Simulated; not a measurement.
# CsCl3: a trial structure relaxed, part 2 of 3

Where does CsCl3 go from the start given, ReO3 type (Pm-3m, No. 221)?

DFT r2SCAN, scalar-relativistic, plane waves, PAW. The steps go on from the part before.

## 4. The relaxation

The input, input.yaml:

```yaml
crystal:
  lattice:
    - [6.0961119294, 0.0, 0.0]
    - [0.0, 6.0961119294, 0.0]
    - [0.0, 0.0, 6.0961119294]
  atoms:
    - { symbol: Cs, position: [0.0, 0.0, 0.0] }
    - { symbol: Cl, position: [0.5, 0.0, 0.0] }
    - { symbol: Cl, position: [0.0, 0.5, 0.0] }
    - { symbol: Cl, position: [0.0, 0.0, 0.5] }
basis:
  ecutwfc: 500
kpoints:
  mp_grid: { grid: [8, 8, 8] }
hamiltonian:
  xc: r2scan
scf:
  occupations: { method: gaussian, width: 0.1 }
output:
  forces: true
  stress: true
  eigenvalues: true
relax:
  adjacent_minimum: "off"
  f_tol: 0.01
  max_steps: 80
  cell: { stress_tol: 0.05 }
```

The run is started by

```sh
$ dft run input.yaml --threads 1 --pin off --max-ram 2560MiB --backend cpu --events-out ev --progress --plain --runs-dir out
```

Standard output:

```text
Warning: RAYON_NUM_THREADS=1 ignored (pool sized by the plan → 1); use --threads N
Engine: dft, aarch64-unknown-linux-gnu
Pseudopotentials: kind: paw
Pseudopotential: Cs, paw, valence charge 9, recommended cutoff 500 eV (meta_gga), Cs.paw
Pseudopotential: Cl, paw, valence charge 7, recommended cutoff 500 eV (meta_gga), Cl.paw
Functional definition: r2SCAN
  parameter k0 = 0.174
  parameter k1 = 0.065
  parameter a1 = 4.9479
  exchange = r2scan_x(k0 = k0, k1 = k1, a1 = a1)
  correlation = r2scan_c
Crystal: 4 atoms, lattice volume = 226.547 Å³
Basis set: ecut = 500 eV, 5743 PW (Γ), exchange–correlation on 180×180×180 points (64 copies of the dense FFT grid, shifted against one another)
Bands: 19, of which v1, the nominal top of the filled ones, is band 15 counted from 1 (14 counted from 0)
Symmetry: 48 space group operations
Space group: Pm-3m (ITA 221), of the structure as read, at distance tolerance 6.1e-5 Å
k-points: 35 of 512
Non-local potential: Cs, projectors of the file, l = 0: 3, l = 1: 2, l = 2: 2, l = 3: 2
Non-local potential: Cl, projectors of the file, l = 0: 2, l = 1: 2, l = 2: 2
PAW form: soft (Blöchl's): semilocal exchange-correlation on the pseudo side does not see the compensation charge
PAW frozen core: Cs, regenerated for the run's functional (the file was generated under x = pbe(κ = 0.804, μ = 0.2195149727645171), c = pbe(β = 0.06672455060314922))
PAW frozen core: Cl, regenerated for the run's functional (the file was generated under x = pbe(κ = 0.804, μ = 0.2195149727645171), c = pbe(β = 0.06672455060314922))
PAW one-centre angular grid: Cs, 302 points (default); XC on 160 Gauss nodes
PAW one-centre angular grid: Cl, 302 points (default); XC on 160 Gauss nodes
Initial density: superposition of atomic densities (neutral atoms: chi_scale 0, normalization atom), corrected by the library's trained network
Initial wavefunctions: pseudopotential atomic-orbital guess
Functional: x = r2scan, c = r2scan; τ floored in thin density (d = 2e-4 eV/Å³)
SCF iter   1: F=—  HF=-8937.681036 eV  |F-HF|=—  |Δ(HF+E_count)|=         —  Δρ=7.29e-3  dr2=1.57e-1  dr2_τ=8.96e-3  ethr=1.77e-3  ⟨swp⟩=9.4  Hψ=4256  notcnv=0
preconditioner: auto → LDOS  [metal: Δε(μ)=0.079 eV  Ē_g=10.778 eV  σ=0.100 eV  W_gap=0.42  n_scr=26 (ndim 8)  ℏωp=13.1 eV  f_vac=0.362  D(μ)=11.63/eV (n_scr^D=92)  β→1.0]
SCF iter   2: F=—  HF=-8937.686442 eV  |F-HF|=—  |Δ(HF+E_count)|=   5.41e-3  Δρ=9.52e-3  dr2=1.15e-1  dr2_τ=2.35e-3  ethr=5.23e-4  ⟨swp⟩=4.0  Hψ=1597  notcnv=0
SCF iter   3: F=—  HF=-8937.673789 eV  |F-HF|=—  |Δ(HF+E_count)|=   1.27e-2  Δρ=1.95e-3  dr2=1.81e-2  dr2_τ=1.81e-4  ethr=3.83e-4  ⟨swp⟩=2.0  Hψ=700  notcnv=0
SCF iter   4: F=—  HF=-8937.670985 eV  |F-HF|=—  |Δ(HF+E_count)|=   2.80e-3  Δρ=1.20e-3  dr2=8.02e-3  dr2_τ=6.07e-5  ethr=6.03e-5  ⟨swp⟩=2.0  Hψ=708  notcnv=0
SCF iter   5: F=—  HF=-8937.668292 eV  |F-HF|=—  |Δ(HF+E_count)|=   2.69e-3  Δρ=3.52e-4  dr2=4.99e-4  dr2_τ=1.23e-5  ethr=2.67e-5  ⟨swp⟩=2.2  Hψ=1085  notcnv=0
SCF iter   6: F=—  HF=-8937.668281 eV  |F-HF|=—  |Δ(HF+E_count)|=   1.12e-5  Δρ=9.36e-5  dr2=3.84e-5  dr2_τ=8.06e-7  ethr=1.66e-6  ⟨swp⟩=2.3  Hψ=1283  notcnv=0
SCF iter   7: F=—  HF=-8937.668251 eV  |F-HF|=—  |Δ(HF+E_count)|=   2.98e-5  Δρ=1.66e-5  dr2=5.95e-7  dr2_τ=3.98e-8  ethr=1.28e-7  ⟨swp⟩=2.3  Hψ=1201  notcnv=0
SCF iter   8: F=-8937.668253 eV  HF=-8937.668253 eV  |F-HF|=4.36e-8  |Δ(HF+E_count)|=   2.37e-6  Δρ=2.44e-6  dr2=9.05e-9  dr2_τ=1.68e-9  ethr=3.33e-10  ⟨swp⟩=8.5  Hψ=3887  notcnv=0
SCF 1 converged in 8 iterations: F = -8937.668253 eV  dr2 = 9.05e-9
relax step   1: F+E_penalty+E_count = -8937.66825343 eV  Δ(F+E_penalty+E_count) = +0.000e0 eV  max|allowed force component| = 1.826e-29 eV/Å  Δτ_max = 0.0000 Å  P = +0.569 GPa  Ω = 226.547 Å³  (8 SCF iters, dr2 threshold 1.00e-7 eV, accepted)
Crystal: 4 atoms, lattice volume = 231.867 Å³
Basis set: ecut = 500 eV, 5887 PW (Γ), exchange–correlation on 180×180×180 points (64 copies of the dense FFT grid, shifted against one another)
Initial density: handed on by an earlier stage of this run
Initial wavefunctions: those handed on with the density
iter 1 solved again at ethr=5.03e-5 eV; its pass at ethr=3.10e-3 eV (dr2=1.51e-2 eV) is discarded
SCF iter   1: F=—  HF=-8937.669953 eV  |F-HF|=—  |Δ(HF+E_count)|=         —  Δρ=2.96e-3  dr2=1.51e-2  dr2_τ=2.80e-3  ethr=5.03e-5  ⟨swp⟩=1.0  Hψ=4256  notcnv=0
preconditioner: auto → LDOS  [metal: Δε(μ)=0.001 eV  Ē_g=11.431 eV  σ=0.100 eV  W_gap=0.01  n_scr=26 (ndim 8)  ℏωp=12.9 eV  f_vac=0.378  D(μ)=19.86/eV (n_scr^D=250)  β→1.0]
SCF iter   2: F=—  HF=-8937.690349 eV  |F-HF|=—  |Δ(HF+E_count)|=   2.04e-2  Δρ=4.39e-3  dr2=2.73e-2  dr2_τ=4.77e-4  ethr=5.02e-5  ⟨swp⟩=2.0  Hψ=1295  notcnv=0
SCF iter   3: F=—  HF=-8937.686790 eV  |F-HF|=—  |Δ(HF+E_count)|=   3.56e-3  Δρ=1.58e-3  dr2=3.33e-3  dr2_τ=2.70e-5  ethr=5.02e-5  ⟨swp⟩=1.0  Hψ=665  notcnv=0
SCF iter   4: F=—  HF=-8937.686310 eV  |F-HF|=—  |Δ(HF+E_count)|=   4.80e-4  Δρ=2.76e-4  dr2=3.00e-4  dr2_τ=1.88e-6  ethr=1.11e-5  ⟨swp⟩=1.0  Hψ=665  notcnv=0
SCF iter   5: F=—  HF=-8937.686229 eV  |F-HF|=—  |Δ(HF+E_count)|=   8.06e-5  Δρ=1.03e-4  dr2=6.71e-5  dr2_τ=4.87e-7  ethr=1.00e-6  ⟨swp⟩=1.6  Hψ=686  notcnv=0
SCF iter   6: F=—  HF=-8937.686214 eV  |F-HF|=—  |Δ(HF+E_count)|=   1.52e-5  Δρ=2.15e-5  dr2=9.33e-7  dr2_τ=4.17e-8  ethr=2.24e-7  ⟨swp⟩=2.1  Hψ=1022  notcnv=0
SCF iter   7: F=-8937.686214 eV  HF=-8937.686214 eV  |F-HF|=1.01e-8  |Δ(HF+E_count)|=   2.31e-7  Δρ=6.02e-6  dr2=9.10e-8  dr2_τ=1.95e-9  ethr=1.33e-9  ⟨swp⟩=7.2  Hψ=3364  notcnv=0
SCF 2 converged in 7 iterations: F = -8937.686214 eV  dr2 = 9.10e-8
relax step   2: F+E_penalty+E_count = -8937.68621422 eV  Δ(F+E_penalty+E_count) = -1.796e-2 eV  max|allowed force component| = 1.436e-30 eV/Å  Δτ_max = 0.0000 Å  P = +0.521 GPa  Ω = 231.867 Å³  energy of the carried Pulay correction = -1.387e-4 eV  (7 SCF iters, dr2 threshold 4.00e-7 eV, accepted)
Crystal: 4 atoms, lattice volume = 267.171 Å³
Basis set: ecut = 500 eV, 6763 PW (Γ), exchange–correlation on 180×180×180 points (64 copies of the dense FFT grid, shifted against one another)
iter 1 solved again at ethr=1.60e-3 eV; its pass at ethr=3.10e-3 eV (dr2=4.81e-1 eV) is discarded
SCF iter   1: F=—  HF=-8937.144101 eV  |F-HF|=—  |Δ(HF+E_count)|=         —  Δρ=1.63e-2  dr2=4.82e-1  dr2_τ=9.71e-2  ethr=1.60e-3  ⟨swp⟩=1.0  Hψ=4917  notcnv=0
preconditioner: auto → LDOS  [metal: Δε(μ)=0.000 eV  Ē_g=11.267 eV  σ=0.100 eV  W_gap=0.00  n_scr=26 (ndim 8)  ℏωp=12.0 eV  f_vac=0.423  D(μ)=28.70/eV (n_scr^D=388)  β→1.0]
SCF iter   2: F=—  HF=-8937.976460 eV  |F-HF|=—  |Δ(HF+E_count)|=   8.32e-1  Δρ=2.64e-2  dr2=1.16e0  dr2_τ=1.85e-2  ethr=1.60e-3  ⟨swp⟩=3.3  Hψ=1411  notcnv=0  recentre
SCF iter   3: F=—  HF=-8937.770683 eV  |F-HF|=—  |Δ(HF+E_count)|=   2.06e-1  Δρ=2.07e-3  dr2=8.60e-3  dr2_τ=1.64e-4  ethr=1.60e-3  ⟨swp⟩=2.0  Hψ=1007  notcnv=0
SCF iter   4: F=—  HF=-8937.770607 eV  |F-HF|=—  |Δ(HF+E_count)|=   7.51e-5  Δρ=8.61e-4  dr2=2.82e-3  dr2_τ=2.64e-5  ethr=2.87e-5  ⟨swp⟩=2.2  Hψ=1071  notcnv=0
SCF iter   5: F=—  HF=-8937.770312 eV  |F-HF|=—  |Δ(HF+E_count)|=   2.95e-4  Δρ=3.43e-4  dr2=5.86e-4  dr2_τ=4.33e-6  ethr=9.40e-6  ⟨swp⟩=1.0  Hψ=665  notcnv=0
SCF iter   6: F=—  HF=-8937.770198 eV  |F-HF|=—  |Δ(HF+E_count)|=   1.15e-4  Δρ=4.82e-4  dr2=6.36e-4  dr2_τ=8.48e-6  ethr=1.95e-6  ⟨swp⟩=2.1  Hψ=1122  notcnv=0
SCF iter   7: F=—  HF=-8937.770133 eV  |F-HF|=—  |Δ(HF+E_count)|=   6.45e-5  Δρ=3.21e-4  dr2=2.62e-4  dr2_τ=2.68e-6  ethr=1.95e-6  ⟨swp⟩=1.0  Hψ=665  notcnv=0
SCF iter   8: F=—  HF=-8937.770069 eV  |F-HF|=—  |Δ(HF+E_count)|=   6.45e-5  Δρ=1.64e-4  dr2=6.11e-5  dr2_τ=4.22e-7  ethr=8.74e-7  ⟨swp⟩=1.0  Hψ=665  notcnv=0
SCF iter   9: F=-8937.770061 eV  HF=-8937.770061 eV  |F-HF|=4.13e-8  |Δ(HF+E_count)|=   7.63e-6  Δρ=1.08e-5  dr2=2.29e-7  dr2_τ=1.14e-8  ethr=1.33e-9  ⟨swp⟩=8.1  Hψ=4135  notcnv=0
SCF 3 converged in 9 iterations: F = -8937.770061 eV  dr2 = 2.29e-7
relax step   3: F+E_penalty+E_count = -8937.77006091 eV  Δ(F+E_penalty+E_count) = -8.385e-2 eV  max|allowed force component| = 1.257e-29 eV/Å  Δτ_max = 0.0000 Å  P = +0.258 GPa  Ω = 267.171 Å³  energy of the carried Pulay correction = -9.533e-4 eV  (9 SCF iters, dr2 threshold 4.00e-7 eV, accepted)
Crystal: 4 atoms, lattice volume = 305.887 Å³
Basis set: ecut = 500 eV, 7809 PW (Γ), exchange–correlation on 180×180×180 points (64 copies of the dense FFT grid, shifted against one another)
iter 1 solved again at ethr=6.55e-4 eV; its pass at ethr=3.10e-3 eV (dr2=1.97e-1 eV) is discarded
SCF iter   1: F=—  HF=-8937.163192 eV  |F-HF|=—  |Δ(HF+E_count)|=         —  Δρ=1.02e-2  dr2=1.98e-1  dr2_τ=8.09e-2  ethr=6.55e-4  ⟨swp⟩=1.0  Hψ=4854  notcnv=0
preconditioner: auto → LDOS  [metal: Δε(μ)=0.014 eV  Ē_g=11.346 eV  σ=0.100 eV  W_gap=0.08  n_scr=26 (ndim 8)  ℏωp=11.2 eV  f_vac=0.460  D(μ)=33.34/eV (n_scr^D=460)  β→1.0]
SCF iter   2: F=—  HF=-8937.932540 eV  |F-HF|=—  |Δ(HF+E_count)|=   7.69e-1  Δρ=2.20e-2  dr2=9.80e-1  dr2_τ=1.43e-2  ethr=6.55e-4  ⟨swp⟩=3.2  Hψ=1411  notcnv=0  recentre
SCF iter   3: F=—  HF=-8937.802337 eV  |F-HF|=—  |Δ(HF+E_count)|=   1.30e-1  Δρ=6.07e-4  dr2=3.76e-3  dr2_τ=1.80e-4  ethr=6.55e-4  ⟨swp⟩=2.6  Hψ=1236  notcnv=0
SCF iter   4: F=—  HF=-8937.802623 eV  |F-HF|=—  |Δ(HF+E_count)|=   2.86e-4  Δρ=4.24e-4  dr2=1.85e-3  dr2_τ=8.66e-6  ethr=1.25e-5  ⟨swp⟩=2.8  Hψ=1263  notcnv=0
SCF iter   5: F=—  HF=-8937.802120 eV  |F-HF|=—  |Δ(HF+E_count)|=   5.03e-4  Δρ=2.42e-4  dr2=4.12e-4  dr2_τ=3.36e-6  ethr=6.16e-6  ⟨swp⟩=2.0  Hψ=824  notcnv=0
SCF iter   6: F=—  HF=-8937.802007 eV  |F-HF|=—  |Δ(HF+E_count)|=   1.13e-4  Δρ=8.52e-5  dr2=4.89e-5  dr2_τ=8.14e-7  ethr=1.37e-6  ⟨swp⟩=2.6  Hψ=1185  notcnv=0
SCF iter   7: F=—  HF=-8937.801963 eV  |F-HF|=—  |Δ(HF+E_count)|=   4.37e-5  Δρ=5.89e-5  dr2=1.42e-5  dr2_τ=2.94e-7  ethr=1.63e-7  ⟨swp⟩=2.6  Hψ=1189  notcnv=0
SCF iter   8: F=—  HF=-8937.801963 eV  |F-HF|=—  |Δ(HF+E_count)|=   1.29e-7  Δρ=1.51e-5  dr2=9.50e-7  dr2_τ=3.10e-8  ethr=4.73e-8  ⟨swp⟩=2.1  Hψ=992  notcnv=0
SCF iter   9: F=-8937.801963 eV  HF=-8937.801963 eV  |F-HF|=6.31e-8  |Δ(HF+E_count)|=   6.98e-8  Δρ=7.20e-6  dr2=1.34e-7  dr2_τ=2.58e-9  ethr=5.56e-10  ⟨swp⟩=8.5  Hψ=3807  notcnv=0
SCF 4 converged in 9 iterations: F = -8937.801963 eV  dr2 = 1.34e-7
relax step   4: F+E_penalty+E_count = -8937.80196310 eV  Δ(F+E_penalty+E_count) = -3.190e-2 eV  max|allowed force component| = 2.362e-29 eV/Å  Δτ_max = 0.0000 Å  P = +0.016 GPa  Ω = 305.887 Å³  energy of the carried Pulay correction = -1.680e-3 eV  (9 SCF iters, dr2 threshold 1.67e-7 eV, accepted)
Crystal: 4 atoms, lattice volume = 308.746 Å³
iter 1 solved again at ethr=1.69e-6 eV; its pass at ethr=3.10e-3 eV (dr2=5.06e-4 eV) is discarded
SCF iter   1: F=—  HF=-8937.798569 eV  |F-HF|=—  |Δ(HF+E_count)|=         —  Δρ=5.15e-4  dr2=4.79e-4  dr2_τ=3.82e-4  ethr=1.69e-6  ⟨swp⟩=2.0  Hψ=4119  notcnv=0
preconditioner: auto → LDOS  [metal: Δε(μ)=0.001 eV  Ē_g=11.164 eV  σ=0.100 eV  W_gap=0.00  n_scr=26 (ndim 8)  ℏωp=11.2 eV  f_vac=0.456  D(μ)=33.50/eV (n_scr^D=460)  β→1.0]
SCF iter   2: F=—  HF=-8937.802450 eV  |F-HF|=—  |Δ(HF+E_count)|=   3.88e-3  Δρ=1.21e-3  dr2=3.10e-3  dr2_τ=4.09e-5  ethr=1.60e-6  ⟨swp⟩=2.0  Hψ=1330  notcnv=0  recentre
SCF iter   3: F=—  HF=-8937.802100 eV  |F-HF|=—  |Δ(HF+E_count)|=   3.50e-4  Δρ=8.17e-5  dr2=7.42e-5  dr2_τ=2.60e-7  ethr=1.60e-6  ⟨swp⟩=1.4  Hψ=809  notcnv=0
SCF iter   4: F=—  HF=-8937.802085 eV  |F-HF|=—  |Δ(HF+E_count)|=   1.50e-5  Δρ=2.15e-4  dr2=9.19e-5  dr2_τ=1.34e-6  ethr=2.47e-7  ⟨swp⟩=2.7  Hψ=1252  notcnv=0
SCF iter   5: F=—  HF=-8937.802086 eV  |F-HF|=—  |Δ(HF+E_count)|=   1.09e-6  Δρ=7.84e-5  dr2=1.46e-5  dr2_τ=1.95e-7  ethr=2.47e-7  ⟨swp⟩=1.0  Hψ=665  notcnv=0
SCF iter   6: F=—  HF=-8937.802081 eV  |F-HF|=—  |Δ(HF+E_count)|=   5.53e-6  Δρ=1.91e-5  dr2=2.15e-6  dr2_τ=2.02e-8  ethr=4.87e-8  ⟨swp⟩=2.1  Hψ=1029  notcnv=0
SCF iter   7: F=—  HF=-8937.802039 eV  |F-HF|=—  |Δ(HF+E_count)|=   4.21e-5  Δρ=6.33e-6  dr2=2.46e-7  dr2_τ=1.30e-9  ethr=7.16e-9  ⟨swp⟩=2.9  Hψ=1165  notcnv=0
SCF iter   8: F=—  HF=-8937.802038 eV  |F-HF|=—  |Δ(HF+E_count)|=   6.83e-8  Δρ=1.33e-6  dr2=9.26e-9  dr2_τ=8.29e-11  ethr=8.21e-10  ⟨swp⟩=2.5  Hψ=1144  notcnv=0
SCF iter   9: F=—  HF=-8937.802038 eV  |F-HF|=—  |Δ(HF+E_count)|=   1.91e-9  Δρ=6.89e-7  dr2=1.06e-9  dr2_τ=2.00e-11  ethr=3.09e-11  ⟨swp⟩=2.3  Hψ=1193  notcnv=0
SCF iter  10: F=—  HF=-8937.802038 eV  |F-HF|=—  |Δ(HF+E_count)|=  2.55e-11  Δρ=3.87e-7  dr2=3.44e-10  dr2_τ=2.87e-12  ethr=3.53e-12  ⟨swp⟩=1.1  Hψ=670  notcnv=0
SCF iter  11: F=-8937.802038 eV  HF=-8937.802038 eV  |F-HF|=5.46e-12  |Δ(HF+E_count)|=  1.46e-11  Δρ=4.61e-8  dr2=5.49e-12  dr2_τ=4.52e-14  ethr=1.00e-12  ⟨swp⟩=3.1  Hψ=2601  notcnv=0
the search or the solves at the SCF's close seem to have found levels that the self-consistency loop had missed (the run counts 1). By its estimate they hold under 1e-12 electrons; where the run keeps them, the occupations were computed again with them
SCF 5 converged in 11 iterations: F = -8937.802038 eV  dr2 = 5.49e-12
relax step   5: F+E_penalty+E_count = -8937.80203847 eV  Δ(F+E_penalty+E_count) = -7.537e-5 eV  max|allowed force component| = 2.386e-29 eV/Å  Δτ_max = 0.0000 Å  P = -0.001 GPa  Ω = 308.746 Å³  energy of the carried Pulay correction = -1.728e-3 eV  (11 SCF iters, accepted)
Basis set: ecut = 500 eV, 7809 PW (Γ), exchange–correlation on 200×200×200 points (64 copies of the dense FFT grid, shifted against one another)
Initial wavefunctions: pseudopotential atomic-orbital guess (no wavefunctions were taken with the density)
iter 1 solved again at ethr=2.74e-7 eV; its pass at ethr=3.10e-3 eV (dr2=8.21e-5 eV) is discarded
SCF iter   1: F=—  HF=-8937.799040 eV  |F-HF|=—  |Δ(HF+E_count)|=         —  Δρ=1.62e-4  dr2=9.99e-6  dr2_τ=2.16e-5  ethr=2.74e-7  ⟨swp⟩=3.1  Hψ=5961  notcnv=0
preconditioner: auto → LDOS  [metal: Δε(μ)=0.005 eV  Ē_g=11.129 eV  σ=0.100 eV  W_gap=0.03  n_scr=26 (ndim 8)  ℏωp=11.2 eV  f_vac=0.456  D(μ)=33.38/eV (n_scr^D=460)  β→1.0]
SCF iter   2: F=—  HF=-8937.804055 eV  |F-HF|=—  |Δ(HF+E_count)|=   5.02e-3  Δρ=7.49e-5  dr2=1.07e-5  dr2_τ=2.15e-7  ethr=3.33e-8  ⟨swp⟩=2.1  Hψ=1297  notcnv=0
SCF iter   3: F=—  HF=-8937.804052 eV  |F-HF|=—  |Δ(HF+E_count)|=   3.82e-6  Δρ=5.50e-5  dr2=5.93e-6  dr2_τ=1.56e-7  ethr=3.33e-8  ⟨swp⟩=1.0  Hψ=665  notcnv=0
SCF iter   4: F=—  HF=-8937.804055 eV  |F-HF|=—  |Δ(HF+E_count)|=   3.09e-6  Δρ=2.04e-5  dr2=8.35e-7  dr2_τ=1.70e-8  ethr=1.98e-8  ⟨swp⟩=1.0  Hψ=665  notcnv=0
SCF iter   5: F=—  HF=-8937.803858 eV  |F-HF|=—  |Δ(HF+E_count)|=   1.96e-4  Δρ=6.15e-6  dr2=7.96e-8  dr2_τ=1.07e-9  ethr=2.78e-9  ⟨swp⟩=1.0  Hψ=665  notcnv=0
SCF iter   6: F=—  HF=-8937.803858 eV  |F-HF|=—  |Δ(HF+E_count)|=   1.72e-8  Δρ=7.14e-7  dr2=1.56e-9  dr2_τ=1.96e-11  ethr=2.65e-10  ⟨swp⟩=1.0  Hψ=665  notcnv=0
SCF iter   7: F=—  HF=-8937.803858 eV  |F-HF|=—  |Δ(HF+E_count)|=  5.02e-10  Δρ=1.22e-7  dr2=1.00e-10  dr2_τ=7.80e-13  ethr=5.20e-12  ⟨swp⟩=2.1  Hψ=1195  notcnv=0
SCF iter   8: F=-8937.803858 eV  HF=-8937.803858 eV  |F-HF|=2.18e-11  |Δ(HF+E_count)|=  1.46e-11  Δρ=5.58e-8  dr2=3.07e-11  dr2_τ=2.91e-13  ethr=1.00e-12  ⟨swp⟩=6.8  Hψ=3254  notcnv=0
SCF 6 converged in 8 iterations: F = -8937.803858 eV  dr2 = 3.07e-11
relax step   6: F+E_penalty+E_count = -8937.80385847 eV  Δ(F+E_penalty+E_count) = -1.820e-3 eV  max|allowed force component| = 4.914e-30 eV/Å  Δτ_max = 0.0000 Å  P = -0.001 GPa  Ω = 308.746 Å³  stress off target by 1.28e-3 GPa  SCF on the basis re-selected at this cell (its energy is not comparable with the rows above)  (8 SCF iters)
basis re-selected at this cell: Δ(F+E_penalty+E_count) = -1.820e-3 eV, ΔP = +0.000 GPa vs the last step (what re-selecting the basis moved, of the pressure what is left beyond the Pulay correction that the steps carried, after the strain that the cell walked since its last selection, with what the two solves' SCF thresholds leave and, on support functions, any second-order correction that the steps lacked; it is no measure of the basis error at this ecutwfc). The dense FFT grid was sized anew with the basis: this SCF ran on 50×50×50 points, the steps before it on 45×45×45, so part of this shift can come from that change (see relax.cell in the input reference). This SCF's stress stands 1.28e-3 GPa from its target on what of the cell is left free (relax.cell.stress_tol is 5.00e-2 GPa) and its largest allowed force component is 4.91e-30 eV/Å (relax.f_tol is 1.00e-2 eV/Å): within both
SCF converged after 8 iterations
Free energy (F): -8937.803858 eV
Harris-Foulkes:  -8937.803858 eV  (|F-HF|=2.18e-11)
Internal energy: -8937.636928 eV  (E = F + TS)
E sigma→0 (E₀):  -8937.720393 eV
Entropy (-TS):   -0.166930 eV (-41.733 meV/atom)
Fermi energy:    -4.677212 eV
--- Per-component energies (eV) ---
  E_band       = -288.437277
  E_kinetic    = 618.984918
  E_local      = -1887.947687  (includes V_loc(G=0)·N_el)
  E_nonlocal   = 114.514108
  E_hartree    = 688.482024
  E_xc         = -469.083069
  E_vxc        = -536.371637  (∫ρ·V_xc dr)
  E_paw        = -7092.042655  (= ΣΔE_a)
  E_vpaw       = -4.752283  (= ΣTr[D̂ρ^β])
  E_aug_tail   = 0.000114  (compensation charges beyond the density's cutoff)
  E_vtau       = 30.171155  (kinetic-family band-sum trace: ∫τ·v_τ [+ j·A + Jᵃ·Aᵃ] dr)
  E_ewald      = -910.185340
  E_core_change = -0.359341  (= ΣΔE_core)
  E_smearing   = -0.166930  (= −TS)
  E_closure    = -0.000000  (closes the sum)
  Σ components = -8937.803858   (vs F -8937.803858, Δ=0.00e0)
--- Forces (eV/Å), atoms counted from 1 ---
  atom   1  Cs    -0.00000000     0.00000000     0.00000000
  atom   2  Cl    -0.00000000    -0.00000000     0.00000000
  atom   3  Cl     0.00000000    -0.00000000    -0.00000000
  atom   4  Cl     0.00000000     0.00000000    -0.00000000
  max |Σ_I F_I| component: 6.05e-30 eV/Å
--- Stress (GPa, compression-positive) ---
       -0.001283      -0.000000       0.000000
       -0.000000      -0.001283      -0.000000
        0.000000      -0.000000      -0.001283
  P = ⅓ Tr σ = -0.0013 GPa (-0.013 kbar)
--- Band table (eV; the first three rows and the last of 35) ---
  k-point 0: bands = ["-23.3972", "-17.3811", "-17.3782", "-17.3782", "-10.0307", "-10.0307", "-10.0307", "-4.8073", "-4.8073", "-4.8073", "-4.7705", "-4.7705", "-4.7705", "-4.6699", "-4.6699", "-4.6699", "2.5121", "4.0213", "4.0213"]
  k-point 1: bands = ["-23.3969", "-17.3836", "-17.3796", "-17.3781", "-10.0302", "-10.0302", "-9.9986", "-4.8138", "-4.8077", "-4.8077", "-4.7736", "-4.7736", "-4.7718", "-4.7421", "-4.6704", "-4.6704", "2.5902", "4.0308", "4.0727"]
  k-point 2: bands = ["-23.3960", "-17.3926", "-17.3800", "-17.3781", "-10.0290", "-10.0290", "-9.9186", "-4.9391", "-4.8092", "-4.8092", "-4.8047", "-4.7807", "-4.7807", "-4.7748", "-4.6714", "-4.6714", "2.8082", "4.0545", "4.2035"]
  k-point 34: bands = ["-23.3903", "-17.4055", "-17.4055", "-17.4055", "-9.7914", "-9.7914", "-9.7914", "-5.2694", "-5.1523", "-5.1523", "-4.9676", "-4.9676", "-4.9676", "-4.6659", "-4.6659", "-4.6659", "4.5096", "4.7293", "4.7293"]
--- Relaxed structure (5 steps of the walk, 5 accepted, 1 SCFs on fresh bases) ---
  F+E_penalty+E_count = -8937.80385847 eV   max|allowed force component| = 4.914e-30 eV/Å   (the final SCF, on the basis selected at the relaxed cell)
  cell:  # Å, volume = 308.7462 Å³
    - [6.758763025762806, 3.145685575832485e-33, 4.044452883213195e-33]
    - [3.145685575832485e-33, 6.758763025762806, 1.5728427879162425e-33]
    - [2.3753135980775907e-33, 1.5728427879162425e-33, 6.758763025762806]
  atoms:
    - { symbol: Cs, position: [1.3229467791245585e-34, -7.240007249261558e-36, 7.898189726140856e-36] }
    - { symbol: Cl, position: [0.5000000000000001, 4.278186101738629e-35, 7.898189725968489e-36] }
    - { symbol: Cl, position: [-1.0201828396270816e-34, 0.5000000000000001, -5.2654598175078585e-36] }
    - { symbol: Cl, position: [-5.989460542310511e-35, -2.8301846518764983e-35, 0.5000000000000001] }
```

Wall time 2.8 min (1 thread of Arm Neoverse V2, shared host); peak memory 1.1 GiB.

Step by step:

```
step  E - E(step 1) (eV/cell)  largest force component (eV/Å)  pressure (GPa)  volume (Å³)
   1                   0.0000                          0.0000            0.57       226.55
   2                  -0.0180                          0.0000            0.52       231.87
   3                  -0.1018                          0.0000            0.26       267.17
   4                  -0.1337                          0.0000            0.02       305.89
   5                  -0.1338                          0.0000            0.00       308.75
   6                  -0.1356                          0.0000            0.00       308.75
```

Step 1 is the start. Step 6 repeats the geometry before it on a plane-wave basis chosen anew for that cell, so its energy need not be comparable with the rows above.

|  | before | after | change |
| --- | --- | --- | --- |
| a (Å) | 6.096 | 6.759 | +10.9 % |
| b (Å) | 6.096 | 6.759 | +10.9 % |
| c (Å) | 6.096 | 6.759 | +10.9 % |
| volume (Å³/atom) | 56.64 | 77.19 | +36.3 % |
| shortest distance (Å) | 3.048 | 3.379 | +10.9 % |
| space group (0.01 Å) | Pm-3m | Pm-3m | same |

Forces and stress were held to the start's 48 operations: a distortion of lower symmetry was not tested.

(Continued in part 3 of 3.)
